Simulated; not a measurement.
# A Zn vacancy in wurtzite ZnO, 95 atoms, charge −2, part 3 of 4

PAW. Earlier steps stand in the parts before.

## 4. Nudged elastic band for the jump

in.yaml

```yaml
crystal:
  lattice:
    - [9.689772, 0.000000, 0.000000]
    - [0.000000, 11.188785, 0.000000]
    - [0.000000, 0.000000, 10.429038]
  atoms:
    - { symbol: Zn, position: [0.168091, 0.085230, 0.252286] }
    - { symbol: Zn, position: [0.166291, 0.083973, 0.749576] }
    - { symbol: Zn, position: [0.000143, 0.335182, 0.252784] }
    - { symbol: Zn, position: [0.000106, 0.333926, 0.747998] }
    # ... 3 atom lines left out here ...
    - { symbol: Zn, position: [0.334712, 0.333625, 0.743882] }
    # ... 6 atom lines left out here ...
    - { symbol: Zn, position: [0.662456, 0.335322, 0.251202] }
    # ... 1 atom line left out here ...
    - { symbol: Zn, position: [0.500143, 0.578770, 0.251174] }
    - { symbol: Zn, position: [0.499926, 0.582324, 0.743736] }
    # ... 17 atom lines left out here ...
    - { symbol: Zn, position: [0.335941, 0.663494, 0.498318] }
    # ... 22 atom lines left out here ...
    - { symbol: O, position: [0.500150, 0.416769, 0.713570] }
    # ... 18 atom lines left out here ...
    - { symbol: O, position: [0.320432, 0.325747, 0.431359] }
    # ... 7 atom lines left out here ...
    - { symbol: O, position: [0.679459, 0.325676, 0.431327] }
    # ... 1 atom line left out here ...
    - { symbol: O, position: [0.499812, 0.599766, 0.430841] }
    # ... 7 atom lines left out here ...
  symmetry: { detect: false }
kpoints:
  mp_grid: { grid: [1, 1, 1], shift: [0.25, 0.25, 0.25] }
hamiltonian:
  xc: pbesol
total_charge: -2
scf:
  occupations: { method: fermi_dirac, width: 0.01 }
neb:
  images: 5
  f_tol: 0.06
  max_iterations: 90
  relax_end_points: true
  final_atoms:
    - { symbol: Zn, position: [0.168091, 0.085230, 0.252286] }
    - { symbol: Zn, position: [0.166291, 0.083973, 0.749576] }
    - { symbol: Zn, position: [0.000143, 0.335182, 0.252784] }
    - { symbol: Zn, position: [0.000106, 0.333926, 0.747998] }
    # ... 3 atom lines left out here ...
    - { symbol: Zn, position: [0.334712, 0.333625, 0.743882] }
    # ... 6 atom lines left out here ...
    - { symbol: Zn, position: [0.500000, 0.416670, 0.499270] }
    # ... 1 atom line left out here ...
    - { symbol: Zn, position: [0.500143, 0.578770, 0.251174] }
    - { symbol: Zn, position: [0.499926, 0.582324, 0.743736] }
    # ... 17 atom lines left out here ...
    - { symbol: Zn, position: [0.335941, 0.663494, 0.498318] }
    # ... 22 atom lines left out here ...
    - { symbol: O, position: [0.500150, 0.416769, 0.713570] }
    # ... 18 atom lines left out here ...
    - { symbol: O, position: [0.320432, 0.325747, 0.431359] }
    # ... 7 atom lines left out here ...
    - { symbol: O, position: [0.679459, 0.325676, 0.431327] }
    # ... 1 atom line left out here ...
    - { symbol: O, position: [0.499812, 0.599766, 0.430841] }
    # ... 7 atom lines left out here ...
```

The run is started by

```console
dft run in.yaml --threads 4 --pin off --max-ram 61750MiB --runs-dir r --events-out ev --progress --plain --backend cuda --devices 0, --max-vram 37GiB
```

Log:

```text
Pseudopotentials: kind: paw
Functional definition: PBEsol
  exchange = pbesol_x
  correlation = pbesol_c
parallel-image band execution: 3 concurrent image workers
NEB image 0
Crystal: 95 atoms, lattice volume = 1130.683 Å³
Basis set: ecut = 420 eV, 22135 PW (Γ), exchange–correlation on 144×150×144 points (8 copies of the dense FFT grid, shifted against one another)
Bands: 522, of which v1, the nominal top of the filled ones, is band 427 counted from 1 (426 counted from 0)
Symmetry: 1 space group operations
k-points: 1
Non-local potential: Zn, projectors of the file, l = 0: 2, l = 1: 2, l = 2: 3, l = 3: 1
Non-local potential: O, projectors of the file, l = 0: 2, l = 1: 2, l = 2: 1
PAW form: soft (Blöchl's): semilocal exchange-correlation on the pseudo side does not see the compensation charge
PAW frozen core: Zn, regenerated for the run's functional, and the local potential with it (the file was generated under x = pbe(κ = 0.804, μ = 0.2195149727645171), c = pbe(β = 0.06672455060314922))
PAW frozen core: O, regenerated for the run's functional, and the local potential with it (the file was generated under x = pbe(κ = 0.804, μ = 0.2195149727645171), c = pbe(β = 0.06672455060314922))
PAW one-centre angular grid: Zn, 590 points (default); XC on 64 Gauss nodes
PAW one-centre angular grid: O, 110 points (default); XC on 64 Gauss nodes
Initial density: superposition of atomic densities (neutral atoms scaled as one to the charged cell's electrons: chi_scale 0, normalization atom), corrected by the library's trained network
Initial wavefunctions: pseudopotential atomic-orbital guess
Functional: x = pbesol(κ = 0.804, μ = 0.12345679012345678), c = pbesol(β = 0.046)
SCF iter   1: F=—  HF=-181123.052602 eV  |F-HF|=—  |Δ(HF+E_count)|=         —  Δρ=2.36e-2  dr2=4.24e0  ethr=1.77e-3  ⟨swp⟩=7.0  Hψ=2203  notcnv=0
preconditioner: auto → Resta (q_TF=auto, 2.604 Å⁻¹)  ε∞=7.7  [insulator: Δε(μ)=1.435 eV  Ē_g=12.445 eV  σ=0.010 eV  W_gap=1.00  n_scr=336 (ndim 8)  ℏωp=32.3 eV  f_vac=0.046  D(μ)=0.00/eV (n_scr^D=0)  ε∞_Penn≈7.7]
SCF iter   2: F=—  HF=-181121.799838 eV  |F-HF|=—  |Δ(HF+E_count)|=    1.25e0  Δρ=2.72e-3  dr2=9.40e-2  ethr=4.97e-4  ⟨swp⟩=2.0  Hψ=983  notcnv=0  defer=91
SCF iter   3: F=—  HF=-181121.735813 eV  |F-HF|=—  |Δ(HF+E_count)|=   6.40e-2  Δρ=2.66e-3  dr2=7.82e-2  ethr=1.10e-5  ⟨swp⟩=2.0  Hψ=814  notcnv=0  defer=91
SCF iter   4: F=—  HF=-181121.724794 eV  |F-HF|=—  |Δ(HF+E_count)|=   1.10e-2  Δρ=1.07e-3  dr2=1.36e-2  ethr=9.16e-6  ⟨swp⟩=2.0  Hψ=814  notcnv=0  defer=91
SCF iter   5: F=—  HF=-181121.728741 eV  |F-HF|=—  |Δ(HF+E_count)|=   3.95e-3  Δρ=5.92e-4  dr2=3.13e-3  ethr=1.59e-6  ⟨swp⟩=2.0  Hψ=814  notcnv=0  defer=91
SCF iter   6: F=—  HF=-181121.725317 eV  |F-HF|=—  |Δ(HF+E_count)|=   3.42e-3  Δρ=1.08e-4  dr2=2.53e-4  ethr=3.66e-7  ⟨swp⟩=2.0  Hψ=814  notcnv=0  defer=91
SCF iter   7: F=—  HF=-181121.725444 eV  |F-HF|=—  |Δ(HF+E_count)|=   1.27e-4  Δρ=1.25e-4  dr2=1.47e-4  ethr=2.96e-8  ⟨swp⟩=2.0  Hψ=848  notcnv=0  defer=91
SCF iter   8: F=—  HF=-181121.725440 eV  |F-HF|=—  |Δ(HF+E_count)|=   4.44e-6  Δρ=2.52e-5  dr2=1.11e-5  ethr=1.72e-8  ⟨swp⟩=2.0  Hψ=822  notcnv=0  defer=91
SCF iter   9: F=—  HF=-181121.728458 eV  |F-HF|=—  |Δ(HF+E_count)|=   3.02e-3  Δρ=1.70e-5  dr2=3.79e-6  ethr=1.30e-9  ⟨swp⟩=2.0  Hψ=858  notcnv=0  defer=91
SCF iter  10: F=—  HF=-181121.728459 eV  |F-HF|=—  |Δ(HF+E_count)|=   3.81e-7  Δρ=1.16e-5  dr2=1.60e-6  ethr=4.44e-10  ⟨swp⟩=2.0  Hψ=816  notcnv=0  defer=91
SCF iter  11: F=—  HF=-181121.728459 eV  |F-HF|=—  |Δ(HF+E_count)|=   3.07e-7  Δρ=5.39e-6  dr2=4.18e-7  ethr=1.88e-10  ⟨swp⟩=2.0  Hψ=814  notcnv=0  defer=91
SCF iter  12: F=-181121.728459 eV  HF=-181121.728459 eV  |F-HF|=1.13e-8  |Δ(HF+E_count)|=   1.54e-7  Δρ=2.45e-6  dr2=6.66e-8  ethr=1.17e-11  ⟨swp⟩=2.0  Hψ=1767  notcnv=0
SCF 1 converged in 12 iterations: F = -181121.728459 eV  dr2 = 6.66e-8
NSCF: frozen V_eff on 1 k-points
NEB image 6
SCF iter   1: F=—  HF=-181120.949178 eV  |F-HF|=—  |Δ(HF+E_count)|=         —  Δρ=2.37e-2  dr2=4.36e0  ethr=1.77e-3  ⟨swp⟩=7.0  Hψ=2203  notcnv=0
preconditioner: auto → Resta (q_TF=auto, 2.604 Å⁻¹)  ε∞=7.8  [insulator: Δε(μ)=1.133 eV  Ē_g=12.403 eV  σ=0.010 eV  W_gap=1.00  n_scr=336 (ndim 8)  ℏωp=32.3 eV  f_vac=0.042  D(μ)=0.00/eV (n_scr^D=0)  ε∞_Penn≈7.8]
SCF iter   2: F=—  HF=-181119.674574 eV  |F-HF|=—  |Δ(HF+E_count)|=    1.27e0  Δρ=3.03e-3  dr2=1.25e-1  ethr=5.11e-4  ⟨swp⟩=2.0  Hψ=984  notcnv=0  defer=91
SCF iter   3: F=—  HF=-181119.603571 eV  |F-HF|=—  |Δ(HF+E_count)|=   7.10e-2  Δρ=2.74e-3  dr2=9.58e-2  ethr=1.47e-5  ⟨swp⟩=2.0  Hψ=817  notcnv=0  defer=91
SCF iter   4: F=—  HF=-181119.588697 eV  |F-HF|=—  |Δ(HF+E_count)|=   1.49e-2  Δρ=1.19e-3  dr2=1.85e-2  ethr=1.12e-5  ⟨swp⟩=2.0  Hψ=814  notcnv=0  defer=91
SCF iter   5: F=—  HF=-181119.591308 eV  |F-HF|=—  |Δ(HF+E_count)|=   2.61e-3  Δρ=6.25e-4  dr2=4.40e-3  ethr=2.16e-6  ⟨swp⟩=2.0  Hψ=817  notcnv=0  defer=91
SCF iter   6: F=—  HF=-181119.587395 eV  |F-HF|=—  |Δ(HF+E_count)|=   3.91e-3  Δρ=1.61e-4  dr2=3.47e-4  ethr=5.15e-7  ⟨swp⟩=2.0  Hψ=817  notcnv=0  defer=91
NSCF: frozen V_eff on 1 k-points
NEB end point (image 0): max|allowed force component| = 1.353e-2 eV/Å (the criterion of neb.relax_end_points is 1.200e-2)
NEB end point (image 6): max|allowed force component| = 2.057e0 eV/Å (the criterion of neb.relax_end_points is 1.200e-2)
NEB image 0, for its relaxation
Initial density: handed on by an earlier stage of this run
Initial wavefunctions: those handed on with the density
[... from here the SCF cycle lines were not kept, up to the last twenty ...]
preconditioner: auto → Resta (q_TF=auto, 2.604 Å⁻¹)  ε∞=7.5  [insulator: Δε(μ)=1.499 eV  Ē_g=12.643 eV  σ=0.010 eV  W_gap=1.00  n_scr=336 (ndim 8)  ℏωp=32.3 eV  f_vac=0.038  D(μ)=0.00/eV (n_scr^D=0)  ε∞_Penn≈7.5]
NEB image 0, for its relaxation
preconditioner: auto → Resta (q_TF=auto, 2.604 Å⁻¹)  ε∞=7.5  [insulator: Δε(μ)=1.500 eV  Ē_g=12.644 eV  σ=0.010 eV  W_gap=1.00  n_scr=336 (ndim 8)  ℏωp=32.3 eV  f_vac=0.038  D(μ)=0.00/eV (n_scr^D=0)  ε∞_Penn≈7.5]
NEB image 0
NSCF: frozen V_eff on 1 k-points
NEB end point (image 0): relaxed in 8 SCF iterations, 0.000125 eV lower, largest move of an atom 0.002 Å; not tested for a saddle point
NEB image 6, for its relaxation
preconditioner: auto → Resta (q_TF=auto, 2.604 Å⁻¹)  ε∞=7.6  [insulator: Δε(μ)=1.008 eV  Ē_g=12.600 eV  σ=0.010 eV  W_gap=1.00  n_scr=336 (ndim 8)  ℏωp=32.3 eV  f_vac=0.034  D(μ)=0.00/eV (n_scr^D=0)  ε∞_Penn≈7.6]
NEB image 6, for its relaxation
preconditioner: auto → Resta (q_TF=auto, 2.604 Å⁻¹)  ε∞=7.5  [insulator: Δε(μ)=1.343 eV  Ē_g=12.626 eV  σ=0.010 eV  W_gap=1.00  n_scr=336 (ndim 8)  ℏωp=32.3 eV  f_vac=0.035  D(μ)=0.00/eV (n_scr^D=0)  ε∞_Penn≈7.5]
NEB image 6, for its relaxation
preconditioner: auto → Resta (q_TF=auto, 2.604 Å⁻¹)  ε∞=7.5  [insulator: Δε(μ)=1.584 eV  Ē_g=12.644 eV  σ=0.010 eV  W_gap=1.00  n_scr=336 (ndim 8)  ℏωp=32.3 eV  f_vac=0.037  D(μ)=0.00/eV (n_scr^D=0)  ε∞_Penn≈7.5]
NEB image 6, for its relaxation
preconditioner: auto → Resta (q_TF=auto, 2.604 Å⁻¹)  ε∞=7.5  [insulator: Δε(μ)=1.542 eV  Ē_g=12.648 eV  σ=0.010 eV  W_gap=1.00  n_scr=336 (ndim 8)  ℏωp=32.3 eV  f_vac=0.039  D(μ)=0.00/eV (n_scr^D=0)  ε∞_Penn≈7.5]
NEB image 6, for its relaxation
preconditioner: auto → Resta (q_TF=auto, 2.604 Å⁻¹)  ε∞=7.5  [insulator: Δε(μ)=1.463 eV  Ē_g=12.645 eV  σ=0.010 eV  W_gap=1.00  n_scr=336 (ndim 8)  ℏωp=32.3 eV  f_vac=0.038  D(μ)=0.00/eV (n_scr^D=0)  ε∞_Penn≈7.5]
NEB image 6, for its relaxation
preconditioner: auto → Resta (q_TF=auto, 2.604 Å⁻¹)  ε∞=7.5  [insulator: Δε(μ)=1.500 eV  Ē_g=12.643 eV  σ=0.010 eV  W_gap=1.00  n_scr=336 (ndim 8)  ℏωp=32.3 eV  f_vac=0.038  D(μ)=0.00/eV (n_scr^D=0)  ε∞_Penn≈7.5]
NEB image 6, for its relaxation
preconditioner: auto → Resta (q_TF=auto, 2.604 Å⁻¹)  ε∞=7.5  [insulator: Δε(μ)=1.499 eV  Ē_g=12.644 eV  σ=0.010 eV  W_gap=1.00  n_scr=336 (ndim 8)  ℏωp=32.3 eV  f_vac=0.038  D(μ)=0.00/eV (n_scr^D=0)  ε∞_Penn≈7.5]
NEB image 6
NSCF: frozen V_eff on 1 k-points
NEB end point (image 6): relaxed in 60 SCF iterations, 2.136218 eV lower, largest move of an atom 0.370 Å; not tested for a saddle point
NEB image 1
preconditioner: auto → Resta (q_TF=auto, 2.604 Å⁻¹)  ε∞=7.7  [insulator: Δε(μ)=1.558 eV  Ē_g=12.447 eV  σ=0.010 eV  W_gap=1.00  n_scr=336 (ndim 8)  ℏωp=32.3 eV  f_vac=0.045  D(μ)=0.00/eV (n_scr^D=0)  ε∞_Penn≈7.7]
NEB image 2
preconditioner: auto → Resta (q_TF=auto, 2.604 Å⁻¹)  ε∞=7.7  [insulator: Δε(μ)=1.581 eV  Ē_g=12.454 eV  σ=0.010 eV  W_gap=1.00  n_scr=336 (ndim 8)  ℏωp=32.3 eV  f_vac=0.044  D(μ)=0.00/eV (n_scr^D=0)  ε∞_Penn≈7.7]
NEB image 3
preconditioner: auto → Resta (q_TF=auto, 2.604 Å⁻¹)  ε∞=7.7  [insulator: Δε(μ)=1.543 eV  Ē_g=12.456 eV  σ=0.010 eV  W_gap=1.00  n_scr=336 (ndim 8)  ℏωp=32.3 eV  f_vac=0.043  D(μ)=0.00/eV (n_scr^D=0)  ε∞_Penn≈7.7]
NEB image 4
preconditioner: auto → Resta (q_TF=auto, 2.604 Å⁻¹)  ε∞=7.7  [insulator: Δε(μ)=1.504 eV  Ē_g=12.451 eV  σ=0.010 eV  W_gap=1.00  n_scr=336 (ndim 8)  ℏωp=32.3 eV  f_vac=0.044  D(μ)=0.00/eV (n_scr^D=0)  ε∞_Penn≈7.7]
NEB image 5
preconditioner: auto → Resta (q_TF=auto, 2.604 Å⁻¹)  ε∞=7.7  [insulator: Δε(μ)=1.457 eV  Ē_g=12.445 eV  σ=0.010 eV  W_gap=1.00  n_scr=336 (ndim 8)  ℏωp=32.3 eV  f_vac=0.045  D(μ)=0.00/eV (n_scr^D=0)  ε∞_Penn≈7.7]
NEB iter   1: max|band force component| = 3.077e1 eV/Å  barrier→ = 8.5854 eV  barrier← = 8.5836 eV  Δτ_max = 0.1690 Å  (90 SCF iters)
[... from here on, the SCF cycles and remarks between the steps are left out ...]
NEB iter   2: max|band force component| = 9.802e0 eV/Å  barrier→ = 2.8034 eV  barrier← = 2.8016 eV  Δτ_max = 0.1092 Å  (53 SCF iters)
NEB iter   3: max|band force component| = 4.709e0 eV/Å  barrier→ = 1.5531 eV  barrier← = 1.5514 eV  Δτ_max = 0.0814 Å  (54 SCF iters)
NEB iter   4: max|band force component| = 2.012e0 eV/Å  barrier→ = 1.0372 eV  barrier← = 1.0354 eV  Δτ_max = 0.0360 Å  (49 SCF iters)
NEB iter   5: max|band force component| = 1.161e0 eV/Å  barrier→ = 0.9344 eV  barrier← = 0.9327 eV  Δτ_max = 0.0435 Å  (43 SCF iters)
NEB iter   6: max|band force component| = 4.936e-1 eV/Å  barrier→ = 0.8705 eV  barrier← = 0.8687 eV  CI = image 3  Δτ_max = 0.1955 Å  (39 SCF iters)
NEB iter   7: max|band force component| = 4.136e-1 eV/Å  barrier→ = 0.9432 eV  barrier← = 0.9415 eV  CI = image 3  Δτ_max = 0.0899 Å  (46 SCF iters)
NEB iter   8: max|band force component| = 7.576e-1 eV/Å  barrier→ = 0.9695 eV  barrier← = 0.9678 eV  CI = image 3  Δτ_max = 0.0461 Å  (44 SCF iters)
NEB iter   9: max|band force component| = 4.002e-1 eV/Å  barrier→ = 0.9391 eV  barrier← = 0.9374 eV  CI = image 3  Δτ_max = 0.0506 Å  (41 SCF iters)
NEB iter  10: max|band force component| = 4.438e-2 eV/Å  barrier→ = 0.9383 eV  barrier← = 0.9365 eV  CI = image 3  Δτ_max = 0.0000 Å  (357 SCF iters)
SCF converged after 7 iterations
Free energy (F): -181120.790298 eV
Harris-Foulkes:  -181120.790298 eV  (|F-HF|=1.26e-8)
Internal energy: -181120.790298 eV  (E = F + TS)
E sigma→0 (E₀):  -181120.790298 eV
Fermi energy:    7.875715 eV
--- Per-component energies (eV) ---
  E_band       = 1319.950410
  E_kinetic    = 14550.093666
  E_local      = -95452.006693  (includes V_loc(G=0)·N_el)
  E_nonlocal   = 31497.692761
  E_hartree    = 39142.703364
  E_xc         = -9845.013202
  E_vxc        = -6922.319262  (∫ρ·V_xc dr)
  E_paw        = -91671.399490  (= ΣΔE_a)
  E_vpaw       = -20639.027621  (= ΣTr[D̂ρ^β])
  E_aug_tail   = 0.100822  (compensation charges beyond the density's cutoff)
  E_ewald      = -69382.131027
  E_core_change = 39.169501  (= ΣΔE_core)
  E_smearing   = -0.000000  (= −TS)
  E_closure    = -0.000000  (closes the sum)
  E_deformation_potential = -27.997689  (in the stress; not in F)
  Σ components = -181120.790298   (vs F -181120.790298, Δ=0.00e0)
--- Forces (eV/Å), atoms counted from 1 ---
  atom   1  Zn    -0.00104363     0.00115357     0.00178520
  atom   2  Zn    -0.00008231    -0.00051821    -0.00095885
[... 4 atoms left out ...]
  atom   7  Zn     0.00517498     0.00529745    -0.00097464
  atom   8  Zn     0.00063595     0.00099721    -0.00058911
[... 6 atoms left out ...]
  atom  15  Zn     0.00779717    -0.01322877     0.01149126
  atom  16  Zn     0.00331889    -0.00110038    -0.00911046
  atom  17  Zn     0.00169809    -0.01052726     0.00267593
  atom  18  Zn    -0.00113823    -0.00096424    -0.00129279
[... 6 atoms left out ...]
  atom  25  Zn    -0.00733387     0.00219788    -0.00001732
[... 7 atoms left out ...]
  atom  33  Zn    -0.01474852    -0.00749422    -0.00489364
[... 2 atoms left out ...]
  atom  36  Zn     0.00164788     0.00230262    -0.00109651
[... 3 atoms left out ...]
  atom  40  Zn    -0.00005961     0.01384894    -0.00451632
[... 17 atoms left out ...]
  atom  58  O     -0.00663485     0.00623091    -0.00707250
  atom  59  O     -0.00022973     0.00033254     0.00115095
[... 18 atoms left out ...]
  atom  78  O      0.00655028    -0.00108516    -0.00181640
[... 7 atoms left out ...]
  atom  86  O      0.00656038     0.00114041    -0.00114909
[... 1 atom left out ...]
  atom  88  O      0.00134117     0.00388351     0.00023403
[... 7 atoms left out ...]
  max |Σ_I F_I| component: 2.96e-5 eV/Å
--- Band table (eV) ---
  k-point 0: bands = [... 415 lower levels ..., "6.5009", "6.5328", "6.5544", "6.6072", "6.6477", "6.6917", "6.7180", "6.7684", "6.8017", "6.8433", "6.9697", "7.0266", "8.7248", "9.8220", "9.9873", "10.0928", "10.7456", "10.8085", "10.9615", "11.2064", "11.4151", "11.4326", "11.7039", "11.8401", ... 83 higher levels ...]
--- NEB band (7 images, 10 band iterations, 816 SCF iterations, 68 more in tests of the images' electronic states and relaxations of end points) ---
  forward barrier  = 0.938286 eV
  backward barrier = 0.936514 eV
  lagrangian_above_aufbau_ev (what the smearing adds, to first order; not taken off the barriers): saddle image -0.000000 eV, end points -0.000000 and -0.000000 eV
  climbing image's point = a first-order saddle point (lowest curvatures found: -1.89 and 0.59 eV/Å²)
  energies are F+E_penalty+E_count in eV, relative to image 0
  image     s (Å)  Δ vs image 0  max|band force component| (eV/Å)
      0    0.0000      0.000000                                 —
      1    0.5436      0.140536                          1.144e-2
      2    1.0871      0.649525                          1.149e-2
  *   3    1.6307      0.938286                          1.637e-2
      4    2.3663      0.606161                          4.438e-2
      5    3.1018      0.328466                          1.526e-2
      6    3.8372      0.001772                                 —
  saddle-point geometry (image 3):
  cell:  # Å, volume = 1130.6827 Å³
    - [9.689772, 0.0, 0.0]
    - [0.0, 11.188785, 0.0]
    - [0.0, 0.0, 10.429038]
  atoms:
    - { symbol: Zn, position: [0.16250627161702993, 0.08485316380569964, 0.25311681633218597] }
    - { symbol: Zn, position: [0.16762200723116838, 0.08325625617883695, 0.7491049866838213] }
[... 5 atoms left out ...]
    - { symbol: Zn, position: [0.3376578116818945, 0.3332734589975237, 0.7492632881131287] }
[... 6 atoms left out ...]
    - { symbol: Zn, position: [0.575822567468408, 0.3786882443476688, 0.33311006095149986] }
[... 1 atom left out ...]
    - { symbol: Zn, position: [0.49436344340660127, 0.5974146590556604, 0.24026256061485396] }
    - { symbol: Zn, position: [0.5024088608337499, 0.580441927789808, 0.7484369694474214] }
[... 17 atoms left out ...]
    - { symbol: Zn, position: [0.34530167632189773, 0.6563697819141542, 0.49621714105079956] }
[... 22 atoms left out ...]
    - { symbol: O, position: [0.5006920449857887, 0.41652782414027517, 0.7105837331370646] }
[... 18 atoms left out ...]
    - { symbol: O, position: [0.34046295429710144, 0.32775890210735664, 0.42493487920165623] }
[... 7 atoms left out ...]
    - { symbol: O, position: [0.6830851943578129, 0.3260010860457285, 0.46050735503095674] }
[... 1 atom left out ...]
    - { symbol: O, position: [0.5075672443928056, 0.5842096914078808, 0.4245848119429633] }
[... 7 atoms left out; the next input holds them all, rounded ...]
```

It took 2.7 min on 1 × NVIDIA H100 80GB HBM3 with 4 threads of AMD EPYC 7R13, shared host; peak host memory 2.3 GiB.

Images of the final band:

```tsv
image	path (Å)	energy (eV)	Zn15: x	y	z (Å)
0	0.00	0.000	6.419	3.752	2.620
1	0.54	0.141	6.223	3.860	2.829
2	1.09	0.650	5.914	4.047	3.141
3	1.63	0.938	5.580	4.237	3.474
4	2.37	0.606	5.176	4.481	3.985
5	3.10	0.328	5.003	4.583	4.610
6	3.84	0.002	4.857	4.660	5.148
```

At the highest image the nearest atoms to Zn15 are O86 at 1.79 Å, O58 at 1.86 Å, O78 at 2.54 Å, O88 at 2.58 Å, Zn17 at 2.75 Å.

The barrier read from these images is 0.94 eV, at the single k point (¼, ¼, ¼) in a cell of 95 atoms.

(Part 3 of 4 ends here.)
